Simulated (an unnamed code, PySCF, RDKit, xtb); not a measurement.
**Solving CH2Ag, step by step**

Task: start from the formula CH2Ag (odd number of electrons), draw up candidate structures, narrow them down in stages, and characterise the one that lies lowest at 298.15 K.

The funnel: GFN2-xTB relaxations, single points with a density functional, relaxations at B3LYP-D3(BJ)/def2-SVP, harmonic vibrations, and a last energy at a higher level. All values are calculated.

3 further runs of the same task are left out: 3 set aside as unsound or not needed.

### Step 1. Possible bonding patterns

A program enumerates the bonding patterns with one Lewis structure each (two rings at most, one unusual centre or charged pair), with their diastereomers. O–O, O–halogen and N–halogen bonds and N–N–N chains are not drawn. That gives 1 candidate.

```tsv
label	SMILES	spin
c092	[CH2][Ag]	doublet
```

Candidates are built by distance geometry, with a force field where one applies, in up to four conformers (letters a to d). 10 starts with atoms placed at random are added, to find patterns that the rules miss.

### Step 2. Search with GFN2-xTB

All 11 starts are relaxed the same way. One of them, c761 (atoms placed at random), in full:

start.xyz reads:

```xyz
4
c761
C     -0.451280     0.646010    -0.674170
Ag     0.447330     0.003290     1.792560
H     -0.142010     1.393420     0.080180
H     -1.567320    -0.026950    -0.372700
```

Launch:

```console
$ xtb start.xyz --gfn 2 --opt --uhf 1
```

The program printed (excerpt; [...] marks lines left out):

```text
* xtb version 6.7.1
[...]
          :  # basis functions                  16          :
[...]
          :  # electrons                        17          :
[...]
          :  Hamiltonian                  GFN2-xTB          :
[...]
          :  net charge                          0          :
          :  unpaired electrons                  1          :
[...]
   *** convergence criteria satisfied after 18 iterations ***
[...]
   *** GEOMETRY OPTIMIZATION CONVERGED AFTER 16 ITERATIONS ***
[...]
   *** convergence criteria satisfied after 3 iterations ***
[...]
         ::                     SUMMARY                     ::
         :::::::::::::::::::::::::::::::::::::::::::::::::::::
         :: total energy              -6.929081297991 Eh    ::
         :: gradient norm              0.000404354766 Eh/a0 ::
         :: HOMO-LUMO gap              3.538229576205 eV    ::
         ::.................................................::
         :: SCC energy                -6.970151302631 Eh    ::
         :: -> isotropic ES            0.003722921907 Eh    ::
         :: -> anisotropic ES          0.002246981347 Eh    ::
         :: -> anisotropic XC         -0.018303379629 Eh    ::
         :: -> dispersion             -0.001239813072 Eh    ::
         :: repulsion energy           0.041070004640 Eh    ::
         :: add. restraining           0.000000000000 Eh    ::
         :: total charge               0.000000000000 e     ::
         :::::::::::::::::::::::::::::::::::::::::::::::::::::
[...]
         9        1.0000           -0.3146630              -8.5624 (HOMO)
        10                         -0.1846354              -5.0242 (LUMO)
[...]
     #   Z          covCN         q      C6AA      α(0)
     1   6 C        2.727    -0.178    32.636     9.353
     2  47 Ag       0.878     0.035   260.583    33.498
     3   1 H        0.925     0.072     2.064     2.247
     4   1 H        0.925     0.072     2.065     2.247
[...]
     #   Z sym  total        # sym  WBO       # sym  WBO       # sym  WBO
 ---------------------------------------------------------------------------
     1   6 C    3.324 --     2 Ag   1.470     4 H    0.927     3 H    0.927
     2  47 Ag   1.604 --     1 C    1.470
     3   1 H    0.995 --     1 C    0.927
     4   1 H    0.995 --     1 C    0.927
 ---------------------------------------------------------------------------
[...]
molecular dipole:
                 x           y           z       tot (Debye)
 q only:       -0.017       0.014      -0.029
   full:        0.622      -0.513       1.095       3.456
molecular quadrupole (traceless):
[...]
          | TOTAL ENERGY               -6.929081297991 Eh   |
          | GRADIENT NORM               0.000404354766 Eh/α |
          | HOMO-LUMO GAP               3.538229576205 eV   |
           -------------------------------------------------
[...]
```

### Step 3. Distinct minima at GFN2-xTB

11 of the 11 relaxations converged; 9 ended on a minimum already found. 2 distinct structures remain:

```tsv
label	start	SMILES after	spin	energy (kcal/mol)
c006	random and drawn	[CH2][Ag]	doublet	0.0
c832	random	[CH][AgH] ‡	doublet	25.4
```

‡ marks the bonded skeleton alone, with all bonds drawn single: no Lewis structure was assigned that passes a check against the bond lengths.

GFN2-xTB has no spin polarisation, so it can't rank spin states and is rough for open shells.

### Step 4. Screening with a density functional

A choice of the minima (the low ones first, few conformers of a pattern, up to a cap) and the lowest that fell apart get a single point at r2SCAN-D4/def2-SVP on the tight-binding geometry, and one at HF/STO-3G for comparison. The first, c006:

input.yaml reads:

```yaml
crystal:
  periodic: [false, false, false]
  atoms:
    - symbol: C
      position_ang: [0.180372, -0.068387, -0.453031]
    - symbol: Ag
      position_ang: [0.426657, 0.550557, -2.365448]
    - symbol: H
      position_ang: [-0.755190, -0.016814, 0.103214]
    - symbol: H
      position_ang: [0.964600, -0.501027, 0.167664]
basis:
  gaussian:
    orbitals: def2-SVP
magnetization:
  spin_polarized: true
  initial_magnetization: 1
hamiltonian:
  xc: r2scan
  dispersion: d4
scf:
  lower_state_search: off
```

Launch:

```console
$ dft run input.yaml --threads 1 --pin off --max-ram 2610MiB --events-out events.jsonl --progress --plain --runs-dir runs
```

The program printed (excerpt; [...] marks lines left out):

```text
Warning: RAYON_NUM_THREADS=1 ignored (pool sized by the plan → 1); use --threads N
Functional definition: r2SCAN
  name "r2SCAN"
[...]
556 factors; their error is unknown
[...]
mean field -5065.76178026 eV, -186.1633117280 hartree, gradient 5.6e-6 eV, S^2 0.762143; 0 other end points of the search recorded, 0 dependent functions left out
reference -5065.76180148 eV, -186.1633125078 hartree; 14, 13 occupied and 41, 42 virtual orbitals, 556 factors
Total energy: -5065.77279389 eV, -186.1637164712 hartree
Checks for a lower state left out: stability, starts, cluster_reference, orbital_swaps, neighbouring_geometries, increment
```

It took 3.3 s on 1 thread of Intel Xeon at 2.50GHz (Skylake/Cascade Lake), shared host.

Relative energies in kcal/mol, each column from its lowest structure that stays in one piece:

```tsv
label	SMILES	spin	GFN2-xTB	HF/STO-3G	r2SCAN-D4/def2-SVP
c006	[CH2][Ag]	doublet	0.0	0.0	0.0
c832	[CH][AgH] ‡	doublet	25.4	38.2	66.6
```

‡ marks the bonded skeleton alone, with all bonds drawn single: no Lewis structure was assigned that passes a check against the bond lengths.

### Step 5. Refinement at B3LYP-D3(BJ)/def2-SVP

2 candidates are relaxed at B3LYP-D3(BJ)/def2-SVP (chosen among the lowest in one piece). The first, c006:

input.yaml reads:

```yaml
crystal:
  periodic: [false, false, false]
  atoms:
    - {symbol: C, position_ang: [0.180372, -0.068387, -0.453031]}
    - {symbol: Ag, position_ang: [0.426657, 0.550557, -2.365448]}
    - {symbol: H, position_ang: [-0.755190, -0.016814, 0.103214]}
    - {symbol: H, position_ang: [0.964600, -0.501027, 0.167664]}
basis:
  gaussian:
    orbitals: def2-SVP
magnetization:
  spin_polarized: true
  initial_magnetization: 1
hamiltonian:
  xc: {name: B3LYP}
  dispersion: d3bj
relax:
  f_tol: 0.003
```

Launch:

```console
$ dft run input.yaml --threads 1 --pin off --max-ram 2610MiB --events-out events.jsonl --progress --plain --runs-dir runs
```

The program printed (excerpt; [...] marks lines left out):

```text
Warning: RAYON_NUM_THREADS=1 ignored (pool sized by the plan → 1); use --threads N
[...]
Functional definition: B3LYP
  name "B3LYP"
[...]
647 factors; integrals over basis functions are off by at most 2.8e-4 eV
[...]
mean field -5066.55152790 eV, -186.1923344183 hartree, gradient 7.1e-5 eV, S^2 0.760154; 0 other end points of the search recorded, 0 dependent functions left out
[...]
reference -5066.55173526 eV, -186.1923420387 hartree; 14, 13 occupied and 41, 42 virtual orbitals, 647 factors
relax step   1: F+E_penalty+E_count = -5066.65258565 eV  Δ(F+E_penalty+E_count) = +0.000e0 eV  max|allowed force component| = 4.902e-1 eV/Å  Δτ_max = 0.0000 Å  (31 SCF iters, accepted)
[...]
relax step   4: F+E_penalty+E_count = -5066.68095998 eV  Δ(F+E_penalty+E_count) = -2.455e-5 eV  max|allowed force component| = 3.457e-3 eV/Å  Δτ_max = 0.0009 Å  (26 SCF iters, accepted)
[...]
relax step   5: F+E_penalty+E_count = -5066.68096080 eV  Δ(F+E_penalty+E_count) = -8.155e-7 eV  max|allowed force component| = 2.880e-5 eV/Å  Δτ_max = 0.0003 Å  (23 SCF iters, accepted)
647 factors; integrals over basis functions are off by at most 3.0e-4 eV
mean field -5066.57968465 eV, -186.1933691598 hartree, gradient 2.5e-5 eV, S^2 0.760904; 1 other end points of the search recorded, 0 dependent functions left out
[...]
reference -5066.57989211 eV, -186.1933767839 hartree; 14, 13 occupied and 41, 42 virtual orbitals, 647 factors
Total energy: -5066.68116826 eV, -186.1970986137 hartree
Atom 0 at     0.176780    -0.077648    -0.424560 Å, force    -0.000001    -0.000000     0.000002 eV/Å
Atom 1 at     0.424960     0.546489    -2.352804 Å, force    -0.000002    -0.000005     0.000016 eV/Å
Atom 2 at    -0.792565     0.001147     0.081078 Å, force     0.000029    -0.000005    -0.000009 eV/Å
Atom 3 at     1.007265    -0.505658     0.148686 Å, force    -0.000025     0.000010    -0.000009 eV/Å
Dipole moment:     0.053314     0.134077    -0.414224 e Å
```

Run time: 31 s. Hardware: 1 thread of Intel Xeon at 2.50GHz (Skylake/Cascade Lake), shared host.

Energy change by step (eV): 0.0000, -0.0245, -0.0283, -0.0284, -0.0284.

After the run. Bond lengths: C1–Ag2 2.042 Å, C1–H3 1.096 Å, C1–H4 1.096 Å. Angles: Ag2–C1–H3 121.4°, Ag2–C1–H4 121.4°, H3–C1–H4 117.2°.

### Step 6. After refinement

```tsv
label	spin	r2SCAN-D4/def2-SVP (kcal/mol)	B3LYP-D3(BJ)/def2-SVP, relaxed (kcal/mol)	time
c006	doublet	0.0	0.0	31 s
c832	doublet	66.6	64.9	56 s
```

c006: Bond lengths: C1–Ag2 2.042 Å, C1–H3 1.096 Å, C1–H4 1.096 Å. Angles: Ag2–C1–H3 121.4°, Ag2–C1–H4 121.4°, H3–C1–H4 117.2°.

c832: Bond lengths: C1–Ag2 1.979 Å, C1–H3 1.110 Å, Ag2–H4 1.635 Å. Angles: C1–Ag2–H4 133.0°, Ag2–C1–H3 141.4°.

### Step 7. Are they minima? Harmonic frequencies

The lowest few in one piece go on as finalists. Harmonic vibrations at B3LYP-D3(BJ)/def2-SVP test each finalist and give the zero-point energy and the thermal terms. The first, c006:

input.yaml reads:

```yaml
crystal:
  periodic: [false, false, false]
  atoms:
    - {symbol: C, position_ang: [0.176780, -0.077648, -0.424560]}
    - {symbol: Ag, position_ang: [0.424960, 0.546489, -2.352804]}
    - {symbol: H, position_ang: [-0.792565, 0.001147, 0.081078]}
    - {symbol: H, position_ang: [1.007265, -0.505658, 0.148686]}
basis:
  gaussian:
    orbitals: def2-SVP
total_charge: 0
phonons: {}
magnetization:
  spin_polarized: true
  initial_magnetization: 1
hamiltonian:
  xc: {name: B3LYP}
  dispersion: d3bj
scf:
  lower_state_search: "off"
```

Launch:

```console
$ dft run input.yaml --threads 1 --pin off --max-ram 2610MiB --events-out events.jsonl --progress --plain --runs-dir runs
```

The program printed (excerpt; [...] marks lines left out):

```text
Warning: RAYON_NUM_THREADS=1 ignored (pool sized by the plan → 1); use --threads N
[... 2 set-up lines as earlier in the session ...]
[...]
649 factors; integrals over basis functions are off by at most 2.0e-4 eV
[...]
mean field -5066.57968412 eV, -186.1933691402 hartree, gradient 2.9e-6 eV, S^2 0.760904; 0 other end points of the search recorded, 0 dependent functions left out
[...]
reference -5066.57989158 eV, -186.1933767644 hartree; 14, 13 occupied and 41, 42 virtual orbitals, 649 factors
[...]
649 factors; integrals over basis functions are off by at most 2.1e-4 eV
mean field -5066.57959216 eV, -186.1933657610 hartree, gradient 2.3e-6 eV, S^2 0.760862; 0 other end points of the search recorded, 0 dependent functions left out
[...]
reference -5066.57979960 eV, -186.1933733843 hartree; 14, 13 occupied and 41, 42 virtual orbitals, 649 factors
[...]
649 factors; integrals over basis functions are off by at most 2.0e-4 eV
[...]
649 factors; integrals over basis functions are off by at most 2.1e-4 eV
mean field -5066.57964263 eV, -186.1933676157 hartree, gradient 1.4e-6 eV, S^2 0.760909; 0 other end points of the search recorded, 0 dependent functions left out
[...]
reference -5066.57985009 eV, -186.1933752395 hartree; 14, 13 occupied and 41, 42 virtual orbitals, 649 factors
Total energy: -5066.68116773 eV, -186.1970985942 hartree
Atom 0 at     0.176780    -0.077648    -0.424560 Å, force    -0.000000    -0.000001     0.000004 eV/Å
Atom 1 at     0.424960     0.546489    -2.352804 Å, force    -0.000002    -0.000004     0.000013 eV/Å
Atom 2 at    -0.792565     0.001147     0.081078 Å, force     0.000025    -0.000004    -0.000008 eV/Å
Atom 3 at     1.007265    -0.505658     0.148686 Å, force    -0.000023     0.000009    -0.000009 eV/Å
Dipole moment:     0.053314     0.134077    -0.414224 e Å
Vibrations: 270.99 506.52 615.16 1275.07 3101.23 3235.60 cm⁻¹, zero-point energy 0.558212 eV
Checks for a lower state left out: stability, starts, cluster_reference, orbital_swaps, neighbouring_geometries, increment
```

It took 25 s on 1 thread of Intel Xeon at 2.50GHz (Skylake/Cascade Lake), shared host.

### Step 8. Thermal terms of the finalists

At 298.15 K and 1 atm, ideal gas, rigid rotor and harmonic oscillator:

```tsv
label	SMILES	spin	point group	lowest mode (cm⁻¹)	zero-point (kcal/mol)	G − E (kcal/mol)
c006	[CH2][Ag]	doublet	C2v	271	12.9	-3.1
c832	[CH][AgH] ‡	doublet	Cs	250	9.5	-7.1
```

‡ marks the bonded skeleton alone, with all bonds drawn single: no Lewis structure was assigned that passes a check against the bond lengths.

### Step 9. Energies at the top level

Single points at CCSD(T)/def2-TZVPP on the refined geometries decide the order.

c006, CCSD(T)/def2-TZVPP:

input.yaml reads:

```yaml
crystal:
  periodic: [false, false, false]
  atoms:
    - symbol: C
      position_ang: [0.176780, -0.077648, -0.424560]
    - symbol: Ag
      position_ang: [0.424960, 0.546489, -2.352804]
    - symbol: H
      position_ang: [-0.792565, 0.001147, 0.081078]
    - symbol: H
      position_ang: [1.007265, -0.505658, 0.148686]
basis:
  gaussian:
    orbitals: def2-TZVPP
magnetization:
  spin_polarized: true
  initial_magnetization: 1
correlation:
  method: ccsd_t
  frozen_orbitals: {H: 0, Ag: 0, C: 1}
scf:
  omitted_lower_state_checks: [cluster_reference]
```

Launch:

```console
$ dft run input.yaml --threads 1 --pin off --max-ram 2610MiB --events-out events.jsonl --progress --plain --runs-dir runs
```

The program printed (excerpt; [...] marks lines left out):

```text
Warning: RAYON_NUM_THREADS=1 ignored (pool sized by the plan → 1); use --threads N
Functional definition: HF
  name "HF"
[...]
742 factors; integrals over basis functions are off by at most 1.5e-3 eV
[...]
mean field -5036.16436983 eV, -185.0756269563 hartree, gradient 7.3e-6 eV, S^2 0.792615; 9 other end points of the search recorded, 0 dependent functions left out
1 core orbitals not correlated: weight in the atoms' cores, before any rotation towards them, 1.000 or more for the frozen orbitals, at most 0.000 for the correlated occupied ones
reference -5036.16436983 eV, -185.0756269563 hartree; 13, 12 occupied and 101, 102 virtual orbitals, 742 factors
second order -22.70735579 eV of doubles, -0.00000000 eV of singles
cycle   1  -21.46535213 eV  change     1.2e0 eV  update   1.2e-1
[...]
cycle  14  -22.13960120 eV  change   -1.6e-5 eV  update   9.8e-6
perturbative correction -0.75806693 eV, -0.0278584460 hartree
Total energy: -5059.06203796 eV, -185.9171007397 hartree
Checks for a lower state left out: cluster_reference
```

Wall time 67 s (1 thread of Intel Xeon at 2.50GHz (Skylake/Cascade Lake), shared host); peak memory 0.83 GiB.

### Step 10. c832 at CCSD(T)/def2-TZVPP

input.yaml reads:

```yaml
crystal:
  periodic: [false, false, false]
  atoms:
    - symbol: C
      position_ang: [-0.344462, -0.546284, 1.126092]
    - symbol: Ag
      position_ang: [-0.095991, -0.506359, -0.836604]
    - symbol: H
      position_ang: [-0.314269, 0.113652, 2.018114]
    - symbol: H
      position_ang: [0.284123, 0.685840, -1.888313]
basis:
  gaussian:
    orbitals: def2-TZVPP
correlation:
  method: ccsd_t
  frozen_orbitals: {H: 0, Ag: 0, C: 1}
magnetization:
  spin_polarized: true
  initial_magnetization: 1
scf:
  omitted_lower_state_checks: [cluster_reference]
```

Launch:

```console
$ dft run input.yaml --threads 1 --pin off --max-ram 2610MiB --events-out events.jsonl --progress --plain --runs-dir runs
```

The program printed (excerpt; [...] marks lines left out):

```text
Warning: RAYON_NUM_THREADS=1 ignored (pool sized by the plan → 1); use --threads N
[... 2 set-up lines as earlier in the session ...]
[...]
744 factors; integrals over basis functions are off by at most 1.1e-3 eV
[...]
mean field -5032.96483297 eV, -184.9580461454 hartree, gradient 1.8e-6 eV, S^2 1.248405; 8 other end points of the search recorded, 0 dependent functions left out
1 core orbitals not correlated: weight in the atoms' cores, before any rotation towards them, 1.000 or more for the frozen orbitals, at most 0.000 for the correlated occupied ones
reference -5032.96483297 eV, -184.9580461454 hartree; 13, 12 occupied and 101, 102 virtual orbitals, 744 factors
second order -22.79899409 eV of doubles, -0.00000000 eV of singles
cycle   1  -21.37475096 eV  change     1.4e0 eV  update   1.4e-1
[...]
cycle  18  -22.29947446 eV  change   -9.7e-6 eV  update   8.2e-6
perturbative correction -0.90060726 eV, -0.0330967064 hartree
Total energy: -5056.16491469 eV, -185.8106334233 hartree
Checks for a lower state left out: cluster_reference
```

Wall time 3.1 min (1 thread of Intel Xeon at 2.50GHz (Skylake/Cascade Lake), shared host); peak memory 1.3 GiB.

The reference is strongly spin-contaminated for c832 (⟨S²⟩ 1.25), so the correlated energies there are unreliable.

### Step 11. The ranking

Energies in kcal/mol from c006; G adds the thermal terms to the CCSD(T)/def2-TZVPP energy. The columns left of the relaxed level are at the tight-binding geometries.

```tsv
label	SMILES	spin	GFN2-xTB	HF/STO-3G	r2SCAN-D4/def2-SVP	B3LYP-D3(BJ)/def2-SVP	HF/def2-TZVPP	MP2/def2-TZVPP	CCSD(T)/def2-TZVPP	G	share at equilibrium	T1
c006	[CH2][Ag]	doublet	0.0	0.0	0.0	0.0	0.0	0.0	0.0	0.0	100.0 %	0.023
c832	[CH][AgH] ‡	doublet	25.4	38.2	66.6	64.9	73.8	71.7	66.8	62.8	< 0.1 %	0.035
```

‡ marks the bonded skeleton alone, with all bonds drawn single: no Lewis structure was assigned that passes a check against the bond lengths.

Lowest found: c006, `[CH2][Ag]`, a doublet of point group C2v. Bond lengths: C1–Ag2 2.042 Å, C1–H3 1.096 Å, C1–H4 1.096 Å. Angles: Ag2–C1–H3 121.4°, Ag2–C1–H4 121.4°, H3–C1–H4 117.2°.

```xyz
4

C     0.1768   -0.0776   -0.4246
Ag    0.4250    0.5465   -2.3528
H    -0.7926    0.0011    0.0811
H     1.0073   -0.5057    0.1487
```

### Step 12. Density, orbitals and dipole (PBE0/def2-TZVPD)

input.yaml reads:

```yaml
crystal:
  periodic: [false, false, false]
  atoms:
    - {symbol: C, position_ang: [0.176780, -0.077648, -0.424560]}
    - {symbol: Ag, position_ang: [0.424960, 0.546489, -2.352804]}
    - {symbol: H, position_ang: [-0.792565, 0.001147, 0.081078]}
    - {symbol: H, position_ang: [1.007265, -0.505658, 0.148686]}
basis:
  gaussian:
    orbitals: def2-TZVPD
magnetization:
  spin_polarized: true
  initial_magnetization: 1
hamiltonian:
  xc: {name: PBE0}
output: {forces: true, orbitals: {seedname: orbitals}}
```

Launch:

```console
$ dft run input.yaml --threads 1 --pin off --max-ram 2610MiB --events-out events.jsonl --progress --plain --runs-dir runs
```

The program printed (excerpt; [...] marks lines left out):

```text
Warning: RAYON_NUM_THREADS=1 ignored (pool sized by the plan → 1); use --threads N
Functional definition: PBE0
  name "PBE0"
[...]
662 factors; their error is unknown
[...]
mean field -5065.71199671 eV, -186.1614822162 hartree, gradient 3.0e-5 eV, S^2 0.762287; 0 other end points of the search recorded, 0 dependent functions left out
[...]
reference -5065.71202898 eV, -186.1614834019 hartree; 14, 13 occupied and 81, 82 virtual orbitals, 662 factors
Total energy: -5065.71202898 eV, -186.1614834019 hartree
Atom 0 at     0.176780    -0.077648    -0.424560 Å, force    -0.015535    -0.039068     0.120700 eV/Å
Atom 1 at     0.424960     0.546489    -2.352804 Å, force    -0.019232    -0.048366     0.149425 eV/Å
Atom 2 at    -0.792565     0.001147     0.081078 Å, force     0.324701    -0.042819    -0.123518 eV/Å
Atom 3 at     1.007265    -0.505658     0.148686 Å, force    -0.289934     0.130253    -0.146606 eV/Å
Dipole moment:     0.065354     0.164356    -0.507772 e Å
```

It took 7.2 s on 1 thread of Intel Xeon at 2.50GHz (Skylake/Cascade Lake), shared host.

[end of part 1 of 2]
